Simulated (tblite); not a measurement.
# CH4BFOSi (SMILES F[SiH]1BCO1): GFN1-xTB

Aim: a geometry optimisation of CH4BFOSi. The job is set up through a Python script.

Program for the calculation: tblite 0.8.0.

40 further runs of the same task are left out: 40 set aside as unsound or not needed.

### 1 The system as given

CH4BFOSi: 9 atoms, total charge 0, spin state singlet. As SMILES, `F[SiH]1BCO1`. The coordinates come from a GFN2-xTB relaxation. The run starts from this shape.

Bond lengths: F1–Si2 1.619 Å, Si2–B3 1.960 Å, B3–C4 1.571 Å, Si2–O5 1.656 Å, C4–O5 1.449 Å, Si2–H6 1.454 Å, B3–H7 1.163 Å, C4–H8 1.095 Å, C4–H9 1.095 Å. Some angles: F1–Si2–B3 121.5°, F1–Si2–O5 108.5°, B3–Si2–O5 78.1°, Si2–B3–C4 83.7°, B3–C4–O5 98.5°, Si2–O5–C4 99.5°, F1–Si2–H6 103.2°, B3–Si2–H6 129.6°, O5–Si2–H6 110.4°, Si2–B3–H7 147.0°.

### 2 A geometry optimisation at GFN1-xTB

start.xyz

```xyz
9

F     -1.059870     2.313600    -0.030320
Si     0.001780     1.170560    -0.463780
B      0.736270    -0.092870     0.842740
C     -0.204330    -1.121820     0.118430
O     -0.832590    -0.214390    -0.821060
H      0.608930     1.719830    -1.665100
H      1.456410    -0.258640     1.740380
H      0.281210    -1.925940    -0.444090
H     -0.987800    -1.590320     0.722800
```

xtb_job.py

```python
import json
import numpy as np
from tblite.interface import Calculator
from tblite.interface import symbols_to_numbers
from scipy.optimize import minimize

symbols = list(map(str, np.loadtxt("start.xyz", skiprows=2, usecols=0, dtype=str, ndmin=1)))
numbers = np.array(symbols_to_numbers(symbols))
positions = np.loadtxt("start.xyz", skiprows=2, usecols=(1, 2, 3), ndmin=2) / 0.529177210903

calculator = Calculator("GFN1-xTB", numbers, positions, charge=0, uhf=0)
calculator.set("verbosity", 0)
calculator.set("accuracy", 0.01)
last, frames, energies, grads = [None], [], [], []

def fun(x):
    calculator.update(x.reshape(-1, 3))
    last[0] = calculator.singlepoint(last[0])
    return float(last[0].get('energy')), last[0].get('gradient').ravel()

def show(x):
    e, g = fun(x)
    frames.append(x.reshape(-1, 3).tolist())
    energies.append(e)
    grads.append(g.reshape(-1, 3).tolist())
    print(f"{len(energies) - 1:4d} {e:16.9f} {np.abs(g).max():12.3e} {np.linalg.norm(g):12.3e}")

print("step      energy/Eh       max grad     grad norm")
show(positions.ravel())
opt = minimize(fun, positions.ravel(), jac=True, method="BFGS", callback=show, options={"gtol": 3e-05, "maxiter": 500})
print("converged:", opt.success, "-", opt.message)
fun(opt.x)
res = last[0]
final = opt.x.reshape(-1, 3)
print("final geometry (angstrom)")
for s, p in zip(symbols, final * 0.529177210903):
    print(f"{s:<2} {p[0]:12.6f} {p[1]:12.6f} {p[2]:12.6f}")
print(f"total energy: {res.get('energy') * 27.211386:.8f} eV")
eps = np.atleast_2d(res.get("orbital-energies")) * 27.211386
occ = np.atleast_2d(res.get("orbital-occupations"))
filled = occ.sum(axis=0) if eps.shape[0] == 1 else occ[0]
homo = np.nonzero(filled > 0.5)[0].max()
print("  MO   occupation   energy/eV")
for i in range(max(0, homo - 4), min(eps.shape[1], homo + 5)):
    print(f"{i + 1:4d} {filled[i]:10.4f} {eps[0, i]:12.4f}")
mu = res.get("dipole") * 2.541746
print(f"dipole: {np.linalg.norm(mu):.4f} D, components " + " ".join(f"{c:.4f}" for c in mu))
q = res.get("charges")
print("Charges:", " ".join(f"{s}{i + 1}={c:+.4f}" for i, (s, c) in enumerate(zip(symbols, q))))
out = {k: np.asarray(res.get(k)).tolist() for k in ("energy", "gradient", "charges", "dipole", "orbital-energies", "orbital-occupations")}
out.update(symbols=symbols, positions=(positions * 0.529177210903).tolist(), final=final.tolist(), frames=frames, step_energies=energies, grads=grads, success=bool(opt.success))
json.dump(out, open("results.json", "w"))
```

The run is started by

```bash
python xtb_job.py
```

Log:

```text
step      energy/Eh       max grad     grad norm
   0    -17.452893754    2.519e-02    4.350e-02
   1    -17.454328598    1.121e-02    2.434e-02
   2    -17.455173597    7.174e-03    1.502e-02
   3    -17.455439253    7.122e-03    1.318e-02
   4    -17.455770284    3.847e-03    8.198e-03
   5    -17.455853632    3.235e-03    6.592e-03
   6    -17.455930633    2.193e-03    5.802e-03
   7    -17.455987474    2.302e-03    5.399e-03
   8    -17.456035565    1.902e-03    4.947e-03
   9    -17.456076386    2.210e-03    4.585e-03
  10    -17.456112330    1.682e-03    4.074e-03
  11    -17.456136563    1.237e-03    3.078e-03
  12    -17.456148612    9.014e-04    2.060e-03
  13    -17.456154297    8.415e-04    1.526e-03
  14    -17.456157798    5.981e-04    1.268e-03
  15    -17.456160233    5.419e-04    1.089e-03
  16    -17.456162124    4.075e-04    9.983e-04
  17    -17.456163917    4.879e-04    1.017e-03
  18    -17.456165852    4.392e-04    1.078e-03
  19    -17.456167926    7.040e-04    1.111e-03
  20    -17.456170133    8.203e-04    1.130e-03
  21    -17.456172484    6.935e-04    1.134e-03
  22    -17.456174665    4.149e-04    1.014e-03
  23    -17.456176112    3.817e-04    7.526e-04
  24    -17.456176881    2.917e-04    5.972e-04
  25    -17.456177507    3.289e-04    6.400e-04
  26    -17.456178471    3.921e-04    8.372e-04
  27    -17.456179951    4.675e-04    1.038e-03
  28    -17.456181775    5.450e-04    1.023e-03
  29    -17.456183172    4.127e-04    7.890e-04
  30    -17.456184103    2.470e-04    6.555e-04
  31    -17.456184856    2.631e-04    6.612e-04
  32    -17.456185578    2.509e-04    6.030e-04
  33    -17.456186035    1.753e-04    3.877e-04
  34    -17.456186208    1.159e-04    2.331e-04
  35    -17.456186291    1.084e-04    2.302e-04
  36    -17.456186414    1.359e-04    3.025e-04
  37    -17.456186616    1.983e-04    3.949e-04
  38    -17.456186930    2.365e-04    4.473e-04
  39    -17.456187261    2.083e-04    3.644e-04
  40    -17.456187402    1.119e-04    2.179e-04
  41    -17.456187469    9.447e-05    1.556e-04
  42    -17.456187508    7.717e-05    1.641e-04
  43    -17.456187567    7.656e-05    1.789e-04
  44    -17.456187627    8.955e-05    1.575e-04
  45    -17.456187663    6.238e-05    1.059e-04
  46    -17.456187679    3.785e-05    8.437e-05
  47    -17.456187692    4.636e-05    9.070e-05
  48    -17.456187711    4.646e-05    1.085e-04
  49    -17.456187739    5.142e-05    1.154e-04
  50    -17.456187759    3.561e-05    8.622e-05
  51    -17.456187769    2.832e-05    5.383e-05
converged: True - Optimization terminated successfully.
final geometry (angstrom)
F     -1.010718     2.345662    -0.009565
Si    -0.043120     1.187090    -0.516456
B      0.745645    -0.079317     0.843415
C     -0.200046    -1.139259     0.125215
O     -0.827701    -0.239801    -0.860623
H      0.572691     1.768690    -1.682091
H      1.448053    -0.307293     1.777916
H      0.307071    -1.948167    -0.412554
H     -0.991865    -1.587596     0.734744
total energy: -475.00706346 eV
  MO   occupation   energy/eV
  10     2.0000     -14.2401
  11     2.0000     -13.5219
  12     2.0000     -12.7945
  13     2.0000     -11.9938
  14     2.0000     -11.2293
  15     0.0000      -8.4413
  16     0.0000      -4.6607
  17     0.0000      -3.5156
  18     0.0000      -2.5227
dipole: 2.5968 D, components 1.9325 -1.4443 0.9607
Charges: F1=-0.2321 Si2=+0.4710 B3=+0.1519 C4=+0.1126 O5=-0.4521 H6=-0.0376 H7=-0.0867 H8=+0.0341 H9=+0.0388
```

Run time: 2 s. Hardware: 1 thread of Intel Xeon at 2.50GHz (Skylake/Cascade Lake), shared host; peak memory 0.085 GiB.

Step by step:

| step | energy from the first frame kept (eV) | largest force (eV/Å) |
| --- | --- | --- |
| 0 | 0.0000 | 1.7019 |
| 3 | -0.0693 | 0.3948 |
| 6 | -0.0826 | 0.1628 |
| 9 | -0.0866 | 0.1193 |
| 12 | -0.0886 | 0.0533 |
| 15 | -0.0889 | 0.0284 |
| 18 | -0.0890 | 0.0298 |
| 21 | -0.0892 | 0.0380 |
| 24 | -0.0893 | 0.0172 |
| 27 | -0.0894 | 0.0302 |
| 30 | -0.0895 | 0.0156 |
| 33 | -0.0896 | 0.0108 |
| 36 | -0.0896 | 0.0081 |
| 39 | -0.0896 | 0.0128 |
| 42 | -0.0896 | 0.0041 |
| 45 | -0.0896 | 0.0037 |
| 48 | -0.0896 | 0.0034 |
| 51 | -0.0896 | 0.0016 |

After the run. Bond lengths: F1–Si2 1.592 Å, Si2–B3 2.019 Å, B3–C4 1.592 Å, Si2–O5 1.664 Å, C4–O5 1.475 Å, Si2–H6 1.441 Å, B3–H7 1.191 Å, C4–H8 1.096 Å, C4–H9 1.095 Å. Some angles: F1–Si2–B3 118.6°, F1–Si2–O5 113.8°, B3–Si2–O5 77.6°, Si2–B3–C4 83.2°, B3–C4–O5 98.5°, Si2–O5–C4 100.6°, F1–Si2–H6 102.9°, B3–Si2–H6 129.1°, O5–Si2–H6 112.3°, Si2–B3–H7 151.5°.

### 3 What came out

Level: GFN1-xTB.

```
               quantity         value
total energy at the end  -17.45619 Eh
          dipole moment        2.60 D
            HOMO energy     -11.23 eV
            LUMO energy      -8.44 eV
          HOMO–LUMO gap       2.79 eV
```

In words: At the final geometry: Bond lengths: F1–Si2 1.592 Å, Si2–B3 2.019 Å, B3–C4 1.592 Å, Si2–O5 1.664 Å, C4–O5 1.475 Å, Si2–H6 1.441 Å, B3–H7 1.191 Å, C4–H8 1.096 Å, C4–H9 1.095 Å. Some angles: F1–Si2–B3 118.6°, F1–Si2–O5 113.8°, B3–Si2–O5 77.6°, Si2–B3–C4 83.2°, B3–C4–O5 98.5°, Si2–O5–C4 100.6°, F1–Si2–H6 102.9°, B3–Si2–H6 129.1°, O5–Si2–H6 112.3°, Si2–B3–H7 151.5°. The optimisation took 51 steps and changed the energy by -0.090 eV. Mulliken charges run from -0.45 on O5 to +0.47 on Si2.
